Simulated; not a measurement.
# B63N64 defect cell: relaxing the atoms and single point, part 3 of 4

Aim: for B63N64 defect cell, 5 runs in a chain (relaxing the atoms and single point).

DFT PBE, scalar-relativistic, plane waves, PAW. The steps go on from the part before.

**5. Relaxing the atoms**

It takes the final geometry of step 4: atoms are rattled by 0.02 Å.

input.yaml reads:

```yaml
crystal:
  lattice:
    - [9.9929600005, -2.0e-10, 0.0]
    - [-4.9964800005, 8.6541572198, 0.0]
    - [0.0, 0.0, 13.2714]
  atoms:
    - { symbol: "N", position: [0.1749733729, 0.0801103962, 0.1251454217], spin: 0.666667 }
    - { symbol: "N", position: [0.1668390656, 0.341146541, 0.1244653782], spin: 0.666667 }
    - { symbol: "N", position: [0.9073129505, 0.0776525129, 0.124933966], spin: 0.666666 }
    - { symbol: B, position: [0.0826234352, 0.4131360869, 0.1263331259] }
    - { symbol: B, position: [0.0888360463, 0.9228751389, 0.1250754007] }
    - { symbol: B, position: [0.329626551, 0.1636337832, 0.1226694587] }
    - { symbol: B, position: [0.331760467, 0.4136279236, 0.1232141349] }
    - { symbol: B, position: [0.8351238385, 0.1683285147, 0.1253567314] }
    - { symbol: B, position: [0.8309452764, 0.9172764314, 0.1259422442] }
    - { symbol: "N", position: [0.4157949826, 0.331725516, 0.1246533437] }
    - { symbol: "N", position: [0.920263048, 0.3380688503, 0.1231251061] }
    - { symbol: "N", position: [0.9143059825, 0.8311289331, 0.1213544416] }
    - { symbol: "N", position: [0.0803006236, 0.1643001004, 0.3728552096] }
    - { symbol: "N", position: [0.0811928686, 0.1629148478, 0.8798131651] }
    - { symbol: B, position: [0.1638239113, 0.0794193073, 0.3698805347] }
    - { symbol: B, position: [0.1643633774, 0.0814281886, 0.879265093] }
    - { symbol: B, position: [0.1617420928, 0.3324846184, 0.3723065532] }
    - { symbol: B, position: [0.1695385022, 0.335664476, 0.880907236] }
    - { symbol: B, position: [0.9185804999, 0.0808633407, 0.3720545009] }
    - { symbol: B, position: [0.9124744866, 0.0820544805, 0.8763350606] }
    - { symbol: "N", position: [0.1706280959, 0.58793674, 0.1247024961] }
    - { symbol: "N", position: [0.1697613047, 0.8305754226, 0.1252269796] }
    - { symbol: "N", position: [0.4169324872, 0.0805422331, 0.1256599855] }
    - { symbol: "N", position: [0.4205524398, 0.5824858107, 0.1263553031] }
    - { symbol: "N", position: [0.6668718802, 0.0870912182, 0.125729069] }
    - { symbol: "N", position: [0.6672328522, 0.8336210909, 0.1253753737] }
    - { symbol: "N", position: [0.0821122714, 0.4198809745, 0.3712747991] }
    - { symbol: "N", position: [0.0844847162, 0.4180839518, 0.8753968689] }
    - { symbol: "N", position: [0.0849375142, 0.9193318852, 0.3733040718] }
    - { symbol: "N", position: [0.0781499362, 0.9098945248, 0.8751950391] }
    - { symbol: "N", position: [0.3315863149, 0.1655077831, 0.37189354] }
    - { symbol: "N", position: [0.3334570711, 0.1653730709, 0.8764947981] }
    - { symbol: "N", position: [0.333736663, 0.4146878553, 0.3728878437] }
    - { symbol: "N", position: [0.3386956216, 0.4186852934, 0.874710386] }
    - { symbol: "N", position: [0.8338267854, 0.1680057765, 0.3751992596] }
    - { symbol: "N", position: [0.8330191963, 0.1654750444, 0.8755586776] }
    - { symbol: "N", position: [0.8349868872, 0.9173563654, 0.3725618303] }
    - { symbol: "N", position: [0.8324747763, 0.9156710288, 0.8777516404] }
    - { symbol: B, position: [0.3325261644, 0.6678233508, 0.1262832391] }
    - { symbol: B, position: [0.3333542071, 0.9147178142, 0.1270269037] }
    - { symbol: B, position: [0.58204336, 0.417439498, 0.1238647245] }
    - { symbol: B, position: [0.5800614696, 0.9171673602, 0.125432562] }
    - { symbol: B, position: [0.833700788, 0.4170919514, 0.1240228448] }
    - { symbol: B, position: [0.8318665788, 0.6666943677, 0.1278772802] }
    - { symbol: B, position: [0.4175093015, 0.3320379756, 0.3739615671] }
    - { symbol: B, position: [0.4149936076, 0.3321829486, 0.8781753548] }
    - { symbol: B, position: [0.9137717733, 0.3293672634, 0.3717536453] }
    - { symbol: B, position: [0.9170841319, 0.3335355316, 0.8787513833] }
    - { symbol: B, position: [0.9161714205, 0.8352099979, 0.3737616647] }
    - { symbol: B, position: [0.9174268539, 0.8354512187, 0.8776218904] }
    - { symbol: B, position: [0.0833670155, 0.6694039425, 0.1231601008] }
    - { symbol: B, position: [0.5831856625, 0.1661419353, 0.125639926] }
    - { symbol: B, position: [0.5815712567, 0.6668464814, 0.1247880856] }
    - { symbol: B, position: [0.1676734857, 0.5813364046, 0.3737376878] }
    - { symbol: B, position: [0.1645748345, 0.5801759636, 0.8804048413] }
    - { symbol: B, position: [0.164737202, 0.8299861004, 0.3757508611] }
    - { symbol: B, position: [0.1648834607, 0.8342788998, 0.8776722277] }
    - { symbol: B, position: [0.4147814548, 0.0824055464, 0.3728138105] }
    - { symbol: B, position: [0.414443451, 0.0796517921, 0.8745098978] }
    - { symbol: B, position: [0.4174958844, 0.585576834, 0.3745800362] }
    - { symbol: B, position: [0.4208403907, 0.5847797608, 0.8756017309] }
    - { symbol: B, position: [0.6642311343, 0.0787090523, 0.3721801964] }
    - { symbol: B, position: [0.6650936607, 0.0840266977, 0.877348195] }
    - { symbol: B, position: [0.6650215841, 0.8320617499, 0.3712974249] }
    - { symbol: B, position: [0.6668541999, 0.833995317, 0.8770437074] }
    - { symbol: "N", position: [0.6673811628, 0.3379043761, 0.1268009529] }
    - { symbol: "N", position: [0.6658501737, 0.5821226895, 0.1245153719] }
    - { symbol: "N", position: [0.9169627805, 0.5832978665, 0.1257286779] }
    - { symbol: "N", position: [0.3364460772, 0.6698152141, 0.3762324151] }
    - { symbol: "N", position: [0.3335563659, 0.6675550461, 0.8749131123] }
    - { symbol: "N", position: [0.3343610699, 0.9210865366, 0.3738104988] }
    - { symbol: "N", position: [0.3369093159, 0.9158639316, 0.8758775204] }
    - { symbol: "N", position: [0.5855458838, 0.4167242282, 0.3753149322] }
    - { symbol: "N", position: [0.5823053022, 0.4155699925, 0.8750276816] }
    - { symbol: "N", position: [0.583925859, 0.9204407334, 0.3742507953] }
    - { symbol: "N", position: [0.5836862083, 0.9104652002, 0.875524243] }
    - { symbol: "N", position: [0.8341151613, 0.4159899147, 0.3763722281] }
    - { symbol: "N", position: [0.8342929625, 0.4160343353, 0.8759329731] }
    - { symbol: "N", position: [0.8392488833, 0.6672434047, 0.3751739359] }
    - { symbol: "N", position: [0.8326036359, 0.6669695523, 0.8733344975] }
    - { symbol: "N", position: [0.419103361, 0.8390097759, 0.1266082939] }
    - { symbol: "N", position: [0.0858739044, 0.6692084751, 0.3775627605] }
    - { symbol: "N", position: [0.0868955041, 0.6714431395, 0.8768852305] }
    - { symbol: "N", position: [0.5856617842, 0.1706581192, 0.371171548] }
    - { symbol: "N", position: [0.582505249, 0.167298602, 0.8738985944] }
    - { symbol: "N", position: [0.5822911627, 0.6651810069, 0.3737406809] }
    - { symbol: "N", position: [0.5894943599, 0.6681073803, 0.875191816] }
    - { symbol: B, position: [0.6690146608, 0.3327659932, 0.375644579] }
    - { symbol: B, position: [0.6692383746, 0.337073544, 0.8735498818] }
    - { symbol: B, position: [0.6683305024, 0.5836247559, 0.3725661953] }
    - { symbol: B, position: [0.6677810193, 0.5813261487, 0.8781298203] }
    - { symbol: B, position: [0.9185150197, 0.5849495176, 0.374431692] }
    - { symbol: B, position: [0.9163390146, 0.5790306625, 0.8758021721] }
    - { symbol: B, position: [0.0824099495, 0.1673235951, 0.6249289345] }
    - { symbol: B, position: [0.416932089, 0.8313971899, 0.3768744793] }
    - { symbol: B, position: [0.4210602652, 0.8328516309, 0.875874558] }
    - { symbol: "N", position: [0.1687046284, 0.0862640249, 0.6278586298] }
    - { symbol: "N", position: [0.163544368, 0.3319042187, 0.6233993307] }
    - { symbol: "N", position: [0.9125640151, 0.079554228, 0.6255467449] }
    - { symbol: B, position: [0.0827685695, 0.4201145194, 0.6263688363] }
    - { symbol: B, position: [0.0800999448, 0.9143299554, 0.6240771367] }
    - { symbol: B, position: [0.3351204419, 0.1646963645, 0.6227492206] }
    - { symbol: B, position: [0.3336328115, 0.4175033553, 0.624009513] }
    - { symbol: B, position: [0.83688962, 0.1672155345, 0.625682728] }
    - { symbol: B, position: [0.8316124462, 0.9166189765, 0.6247641261] }
    - { symbol: "N", position: [0.4124521059, 0.3339984858, 0.6222952258] }
    - { symbol: "N", position: [0.9149166452, 0.3299273766, 0.6280436135] }
    - { symbol: "N", position: [0.9183257137, 0.8353343405, 0.6263849453] }
    - { symbol: "N", position: [0.1613860551, 0.5780583171, 0.6245033257] }
    - { symbol: "N", position: [0.1685742969, 0.8335523218, 0.6261836464] }
    - { symbol: "N", position: [0.4168192794, 0.0798886049, 0.6254335394] }
    - { symbol: "N", position: [0.4199456423, 0.5820130878, 0.6219421883] }
    - { symbol: "N", position: [0.6656784492, 0.0822637132, 0.6256305002] }
    - { symbol: "N", position: [0.6649982707, 0.8335515896, 0.6216583516] }
    - { symbol: B, position: [0.336877564, 0.67032581, 0.6269559016] }
    - { symbol: B, position: [0.3306710569, 0.9174139419, 0.6205031569] }
    - { symbol: B, position: [0.5838038914, 0.4165070066, 0.6234993381] }
    - { symbol: B, position: [0.5842000934, 0.9169952268, 0.6264158308] }
    - { symbol: B, position: [0.833881693, 0.4171988969, 0.6220687761] }
    - { symbol: B, position: [0.8304843312, 0.6655997598, 0.6254473447] }
    - { symbol: B, position: [0.0850804135, 0.6701479597, 0.6236886701] }
    - { symbol: B, position: [0.5831468498, 0.1672418383, 0.6246511334] }
    - { symbol: B, position: [0.583664268, 0.6653607759, 0.6271404559] }
    - { symbol: "N", position: [0.6673230033, 0.3359141493, 0.6249543328] }
    - { symbol: "N", position: [0.6680427472, 0.5801068896, 0.6257788139] }
    - { symbol: "N", position: [0.9160775712, 0.5838727469, 0.6267975574] }
    - { symbol: "N", position: [0.4128666549, 0.8302817909, 0.6234954611] }
  symmetry: { detect: false }
magnetization:
  spin_polarized: true
total_charge: -1
scf:
  occupations: { method: explicit, values: { up: [[1, 1, 1]], down: [[0, 1, 0]] } }
  n_extra_bands: 6
output:
  forces: true
  stress: false
  eigenvalues: true
kpoints:
  mp_grid: { grid: [1, 1, 1] }
hamiltonian:
  xc: pbe
relax:
  f_tol: 0.01
  max_steps: 100
```

Launch:

```
dft run input.yaml --threads 8 --pin off --max-ram 18432MiB --backend cpu --events-out ev --progress --plain --runs-dir out
```

Standard output:

```text
Warning: RAYON_NUM_THREADS=8 ignored (pool sized by the plan → 8); use --threads N
scf.n_extra_bands = 6 over 256 filled bands (N_el = 510.0): the run solves 262 bands
Engine: dft, x86_64-unknown-linux-gnu
Pseudopotentials: kind: paw
Pseudopotential: N, paw, valence charge 5, recommended cutoff 420 eV (normal), N.paw
Pseudopotential: B, paw, valence charge 3, recommended cutoff 420 eV (normal), B.paw
Functional definition: PBE
  parameter kappa = 0.804
  parameter beta = 0.06672455060314922
  exchange = pbe_x(kappa = kappa, mu = beta*pi^2/3)
  correlation = pbe_c(beta = beta)
Crystal: 127 atoms, lattice volume = 1147.719 Å³
Basis set: ecut = 420 eV, 22461 PW (Γ), exchange–correlation on 144×144×180 points (8 copies of the dense FFT grid, shifted against one another)
Bands: 262, of which v1, the nominal top of the filled ones, is band 255 counted from 1 (254 counted from 0)
Symmetry: 1 space group operations
k-points: 1
Non-local potential: N, projectors of the file, l = 0: 2, l = 1: 2, l = 2: 1
Non-local potential: B, projectors of the file, l = 0: 2, l = 1: 2, l = 2: 1
PAW form: soft (Blöchl's): semilocal exchange-correlation on the pseudo side does not see the compensation charge
PAW one-centre angular grid: N, 110 points (default); XC on 64 Gauss nodes
PAW one-centre angular grid: B, 110 points (default); XC on 64 Gauss nodes
Starting moments: Σ|m| = 2 μB on 3 of 127 sites
Initial wavefunctions: pseudopotential atomic-orbital guess
Functional: x = pbe(κ = 0.804, μ = 0.2195149727645171), c = pbe(β = 0.06672455060314922)
SCF iter   1: F=—  HF=-34621.783325 eV  |F-HF|=—  |Δ(HF+E_count)|=         —  Δρ=7.36e-2 (↑7.28e-2 ↓7.36e-2)  dr2=2.41e2  dr2_m=4.67e-1  M=2.000 μB ∫|m|=2.137 μB  β_m=0.30  ethr=3.10e-3  ⟨swp⟩=6.0  Hψ=2525  notcnv=0
preconditioner: auto → Resta (q_TF=auto, 2.383 Å⁻¹)  ε∞=4.7  [insulator: Δε(μ)=0.308 eV  Ē_g=12.864 eV  n_scr=250 (ndim 8)  ℏωp=24.8 eV  f_vac=0.000  ε∞_Penn≈4.7]
spin=Collinear: Resta preconditioning applied to the charge; magnetization (m = ρ↑ − ρ↓) channel mixes plain (no charge-response kernel on spin).
SCF iter   2: F=—  HF=-34568.879488 eV  |F-HF|=—  |Δ(HF+E_count)|=    5.29e1  Δρ=4.58e-2 (↑4.36e-2 ↓4.58e-2)  dr2=9.16e1  dr2_m=4.94e-1  M=2.000 μB ∫|m|=2.171 μB  β_m=0.30  ethr=3.10e-3  ⟨swp⟩=2.5  Hψ=1211  notcnv=0
SCF iter   3: F=—  HF=-34543.812391 eV  |F-HF|=—  |Δ(HF+E_count)|=    2.51e1  Δρ=2.81e-2 (↑2.15e-2 ↓2.81e-2)  dr2=2.80e1  dr2_m=5.43e-1  M=2.000 μB ∫|m|=2.181 μB  β_m=0.30  ethr=3.10e-3  ⟨swp⟩=3.0  Hψ=1066  notcnv=0
SCF iter   4: F=—  HF=-34539.043366 eV  |F-HF|=—  |Δ(HF+E_count)|=    4.77e0  Δρ=1.86e-2 (↑1.48e-2 ↓1.86e-2)  dr2=1.13e1  dr2_m=2.74e-1  M=2.000 μB ∫|m|=2.184 μB  β_m=0.30  ethr=3.10e-3  ⟨swp⟩=3.5  Hψ=1431  notcnv=0
SCF iter   5: F=—  HF=-34537.437513 eV  |F-HF|=—  |Δ(HF+E_count)|=    1.61e0  Δρ=1.45e-2 (↑9.41e-3 ↓1.45e-2)  dr2=6.58e0  dr2_m=2.66e-1  M=2.000 μB ∫|m|=2.187 μB  β_m=0.30  ethr=2.22e-3  ⟨swp⟩=3.5  Hψ=1345  notcnv=0
SCF iter   6: F=—  HF=-34537.229806 eV  |F-HF|=—  |Δ(HF+E_count)|=   2.08e-1  Δρ=1.88e-2 (↑4.24e-3 ↓1.88e-2)  dr2=1.01e1  dr2_m=7.06e-1  M=2.000 μB ∫|m|=2.232 μB  β_m=0.30  ethr=1.29e-3  ⟨swp⟩=2.5  Hψ=1007  notcnv=0
SCF iter   7: F=—  HF=-34536.471428 eV  |F-HF|=—  |Δ(HF+E_count)|=   7.58e-1  Δρ=8.48e-3 (↑2.99e-3 ↓8.48e-3)  dr2=1.28e0  dr2_m=1.81e-1  M=2.000 μB ∫|m|=2.200 μB  β_m=0.30  ethr=1.29e-3  ⟨swp⟩=2.5  Hψ=995  notcnv=0
SCF iter   8: F=—  HF=-34536.754715 eV  |F-HF|=—  |Δ(HF+E_count)|=   2.83e-1  Δρ=1.19e-2 (↑2.22e-3 ↓1.19e-2)  dr2=3.35e0  dr2_m=3.43e-1  M=2.000 μB ∫|m|=2.216 μB  β_m=0.30  ethr=2.52e-4  ⟨swp⟩=2.5  Hψ=1001  notcnv=0
SCF iter   9: F=—  HF=-34536.707928 eV  |F-HF|=—  |Δ(HF+E_count)|=   4.68e-2  Δρ=7.51e-3 (↑1.22e-3 ↓7.51e-3)  dr2=1.25e0  dr2_m=1.46e-1  M=2.000 μB ∫|m|=2.222 μB  β_m=0.30  ethr=2.52e-4  ⟨swp⟩=2.0  Hψ=861  notcnv=0
SCF iter  10: F=—  HF=-34536.674744 eV  |F-HF|=—  |Δ(HF+E_count)|=   3.32e-2  Δρ=7.46e-3 (↑1.12e-3 ↓7.46e-3)  dr2=1.35e0  dr2_m=1.14e-1  M=2.000 μB ∫|m|=2.224 μB  β_m=0.30  ethr=2.45e-4  ⟨swp⟩=2.0  Hψ=723  notcnv=0
[... 266 lines left out ...]
    - { symbol: N, position: [0.5838509673858194, 0.916819650091861, 0.3740275528498621] }
    - { symbol: N, position: [0.5841715776708732, 0.916917776373524, 0.874969082551786] }
    - { symbol: N, position: [0.8338750799043864, 0.41681691471662446, 0.37418592252063065] }
    - { symbol: N, position: [0.8341980731108717, 0.416957530081312, 0.8746254957376565] }
    - { symbol: N, position: [0.8338757594357127, 0.6668439561169796, 0.3741810822887586] }
    - { symbol: N, position: [0.834198440516225, 0.6669055290218647, 0.8746172525129622] }
    - { symbol: N, position: [0.4137405640026701, 0.831725850081141, 0.1264696697426494] }
    - { symbol: N, position: [0.08382518967439637, 0.6668059959480878, 0.3747949741413987] }
    - { symbol: N, position: [0.08419608196560346, 0.6669305635120557, 0.8755728269886451] }
    - { symbol: N, position: [0.583890161600005, 0.16684301382680217, 0.37476903917063054] }
    - { symbol: N, position: [0.584194502207807, 0.1669562082491167, 0.8754470945826305] }
    - { symbol: N, position: [0.5838909296672703, 0.6668337450581774, 0.37477957283389546] }
    - { symbol: N, position: [0.5841946311915526, 0.6669035875523385, 0.8754509136826821] }
    - { symbol: B, position: [0.667197350185704, 0.3334912552962718, 0.37431379273160953] }
    - { symbol: B, position: [0.6675387378516272, 0.3336035403668879, 0.8758239885475543] }
    - { symbol: B, position: [0.667197442028078, 0.5834918301951411, 0.3743182722258774] }
    - { symbol: B, position: [0.6675384562870338, 0.5836003409296051, 0.8758224946419211] }
    - { symbol: B, position: [0.9172159087619502, 0.5835000729198645, 0.3739735746619036] }
    - { symbol: B, position: [0.9175444790074929, 0.5836050626339576, 0.8753938029843443] }
    - { symbol: B, position: [0.08388414843961717, 0.166747270156946, 0.6251530305175415] }
    - { symbol: B, position: [0.4171494568563078, 0.8334673327880924, 0.3742937350498387] }
    - { symbol: B, position: [0.41752860604348446, 0.8335969797458366, 0.8764144162631043] }
    - { symbol: N, position: [0.16720534852807334, 0.08341165019732104, 0.6253614319243821] }
    - { symbol: N, position: [0.16720533884647598, 0.33340320431249676, 0.625368919019729] }
    - { symbol: N, position: [0.9172208360835703, 0.08341527021493375, 0.6248118985815921] }
    - { symbol: B, position: [0.08388518863299177, 0.4167073499814101, 0.6250933389227415] }
    - { symbol: B, position: [0.08388375807039111, 0.9167873693629854, 0.6250892046169273] }
    - { symbol: B, position: [0.33382856072887424, 0.1667306397451869, 0.6254040076943985] }
    - { symbol: B, position: [0.33382862044010597, 0.41670700349604495, 0.6254080681203176] }
    - { symbol: B, position: [0.8339060985913167, 0.16673360996692624, 0.6248962251533026] }
    - { symbol: B, position: [0.8339049995241701, 0.9167819844693154, 0.6248962934220814] }
    - { symbol: N, position: [0.41720056129536875, 0.333405152560843, 0.6255412317939743] }
    - { symbol: N, position: [0.9172090586300081, 0.3334067262606674, 0.6248791260292016] }
    - { symbol: N, position: [0.9172094634138128, 0.8334124726598459, 0.6248763144770458] }
    - { symbol: N, position: [0.16720431706190786, 0.5834028903444058, 0.6251838798524816] }
    - { symbol: N, position: [0.1672041049440084, 0.8334105320787368, 0.625179480756026] }
    - { symbol: N, position: [0.4172001992014488, 0.08340530452777561, 0.6253439728299249] }
    - { symbol: N, position: [0.4172016503768552, 0.5834044228801478, 0.6253514021505372] }
    - { symbol: N, position: [0.6672065282562726, 0.08340475045222212, 0.6249028325622811] }
    - { symbol: N, position: [0.6672066902668217, 0.8334118474985699, 0.624907941773832] }
    - { symbol: B, position: [0.3338646620494594, 0.6667264175950812, 0.6252286975368991] }
    - { symbol: B, position: [0.33386293059084343, 0.916747029957779, 0.6252255515885887] }
    - { symbol: B, position: [0.5838381235387153, 0.4167235497119078, 0.6252519776443058] }
    - { symbol: B, position: [0.5838821197050699, 0.9167461460708606, 0.6249801586627624] }
    - { symbol: B, position: [0.833885636567573, 0.41672503703112107, 0.624952739460174] }
    - { symbol: B, position: [0.8338848965775759, 0.6667694917688117, 0.6249536141076055] }
    - { symbol: B, position: [0.08388895487338399, 0.6667493105272609, 0.6250567113477488] }
    - { symbol: B, position: [0.5838609033329833, 0.16672308630593732, 0.6251138015274533] }
    - { symbol: B, position: [0.5838610010122427, 0.6667473115927411, 0.6251196463714367] }
    - { symbol: N, position: [0.667202616757142, 0.33340423024950805, 0.6251115707189837] }
    - { symbol: N, position: [0.6672032039210919, 0.583408085779818, 0.6251157566331724] }
    - { symbol: N, position: [0.9172064049130044, 0.5834080731230843, 0.6249271125785588] }
    - { symbol: N, position: [0.4172006752537136, 0.8334047369295557, 0.6251779831749883] }
```

Wall time 5.9 min (8 threads of Intel Xeon Platinum 8259CL at 2.50GHz (Skylake/Cascade Lake), shared host); peak memory 2.4 GiB.

The steps of the relaxation:

```
step  E - E(step 1) (eV/cell)  largest force component (eV/Å)
   1                   0.0000                          4.0514
   2                  -2.4616                          2.0479
   3                  -3.1760                          0.2129
   4                  -3.2553                          0.0835
   5                  -2.9930                          0.2829
   6                  -3.1651                          1.3110
   7                  -3.2958                          0.0743
   8                  -3.2539                          0.8840
   9                  -3.2994                          0.0397
  10                  -3.3042                          0.0622
  11                  -3.3112                          0.1349
  12                  -3.3187                          0.2803
  13                  -3.3243                          0.3738
  14                  -3.1527                          0.9382
  15                  -3.3341                          0.0941
  16                  -3.3357                          0.0440
  17                  -3.3363                          0.0326
  18                  -3.3362                          0.0192
  19                  -3.3363                          0.0326
  20                  -3.3362                          0.0192
  21                  -3.3365                          0.0119
  22                  -3.3361                          0.0439
  23                  -3.3365                          0.0065
```

Step 1 is the start. Steps 5, 6, 8, 14, 18, 20, 22 were tried and not accepted.

(Continued in part 4 of 4.)
